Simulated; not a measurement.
**A two-dimensional sheet of SiCCl₂ of the chair type: thickness against lattice constant**

Program: an electronic-structure code. Level of theory: DFT PBE+D3(BJ), scalar-relativistic, plane waves, PAW. These are calculated values, not measurements.

### Step 1. Starting point

Symmetry: P3m1, No. 156, trigonal system. The conventional cell has a = 3.054 Å, b = 3.054 Å, c = 32.000 Å, α = 90.00°, β = 90.00°, γ = 120.00°. Around C (site symmetry 3m) lie 1 Cl at 1.78 Å and 3 Si at 1.87 Å. Around Si (site symmetry 3m) lie 3 C at 1.87 Å and 1 Cl at 2.13 Å. Cl (site symmetry 3m) has 1 C at 1.78 Å as nearest neighbours. Cl (site symmetry 3m) has 1 Si at 2.13 Å as nearest neighbours.

Structure file:

```cif
data_structure
_symmetry_space_group_name_H-M 'P 1'
_symmetry_Int_Tables_number 1
_cell_length_a 3.0537
_cell_length_b 3.0537
_cell_length_c 32.0000
_cell_angle_alpha 90.000
_cell_angle_beta 90.000
_cell_angle_gamma 120.000
_cell_volume 258.43
loop_
_atom_site_label
_atom_site_type_symbol
_atom_site_fract_x
_atom_site_fract_y
_atom_site_fract_z
_atom_site_occupancy
C1 C 0.33333 0.66667 0.50974 1
Si1 Si 0.66667 0.33333 0.49026 1
Cl1 Cl 0.33333 0.66667 0.56536 1
Cl2 Cl 0.66667 0.33333 0.42370 1
```

### Step 5. Plan of the scan

Atoms count from 1 in the order of the input.

The lattice constant and the thickness of a sheet are varied, nothing relaxed.

First coordinate, lattice constant a of the sheet (both vectors scaled alike): 7 values from 3.087 to 3.412 Å. Second coordinate, thickness: height of Cl3 above Cl4, all heights scaled alike: 7 values from 4.132 to 4.707 Å.

Nothing else is relaxed. Points are written as (first, second).

(The set-up runs are not shown.)

### Step 6. The run at (3.412 Å, 4.132 Å)

Along c the cell is not periodic, so the sheet has no images above or below.

Contents of input.yaml:

```yaml
crystal:
  lattice:
    - [3.412, 0.0, 0.0]
    - [-1.706, 2.9548786777, 0.0]
    - [0.0, 0.0, 32.0]
  atoms:
    - { symbol: C, position: [0.3333333333, 0.6666666667, 0.5066893529] }
    - { symbol: Si, position: [0.6666666667, 0.3333333333, 0.4906969057] }
    - { symbol: Cl, position: [0.3333333333, 0.6666666667, 0.560187121] }
    - { symbol: Cl, position: [0.6666666667, 0.3333333333, 0.431062121] }
  periodic: [true, true, false]
basis:
  ecutwfc: 420
kpoints:
  mp_grid: { grid: [9, 9, 1] }
hamiltonian:
  xc: pbe
  dispersion: d3bj
scf:
  occupations: { method: gaussian, width: 0.02 }
output:
  forces: true
  stress: true
  eigenvalues: true
  write_density: true
  write_potential: true
  elf: true
  volumetric_format: npy
```

The run is started by

```
$ dft run input.yaml --threads 1 --pin off --max-ram 3072MiB --backend cpu --events-out ev --progress --plain --runs-dir out
```

**Question.** How long does this run take on 1 thread of Intel Xeon Platinum 8375C at 2.90GHz (Ice Lake), shared host, and how much memory does it need?

About 8.8 s, with a peak of 0.49 GiB.
